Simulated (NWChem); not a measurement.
Atomisation of C$_{3}$H$_{7}$O

```xyz
11

C      1.3078    -0.6566     0.1313
C      0.0134    -0.0036    -0.2151
C     -1.2971    -0.6365     0.1266
O      0.0810     1.3697    -0.1571
H      1.5259    -0.6068     1.2214
H      1.3041    -1.7198    -0.1548
H      2.1440    -0.1573    -0.3841
H     -2.1334    -0.1654    -0.4227
H     -1.5393    -0.5561     1.2108
H     -1.2994    -1.7076    -0.1282
H     -0.7941     1.7358    -0.3423
```
Charge 0, spin multiplicity 2.

The numbers come from NWChem runs, not from measurements. All single points use one geometry, from UB3LYP/def2-SVP, a minimum by its harmonic frequencies. It is one conformer; others weren't searched.

Basis set: def2-TZVP. The atomisation energy is electronic alone: no zero-point, thermal, spin-orbit or counterpoise terms. No value is extrapolated to the basis-set limit. Free atoms are single determinants with multiplicities C 3, O 3, H 2.

B3LYP has NWChem's definition, with VWN1-RPA local correlation. The structure started from a generated list of species. The stability of the SCF solutions was not checked.

Question: One of these methods gave an atomisation energy of 1155.2 kcal/mol. Which?
(A) LDA (SVWN5)
(B) PBE
(C) BHandHLYP
(D) BP86

Answer: A, LDA (SVWN5). The others give 974.8 (BHandHLYP), 1027.2 (PBE), 1037.3 (BP86).
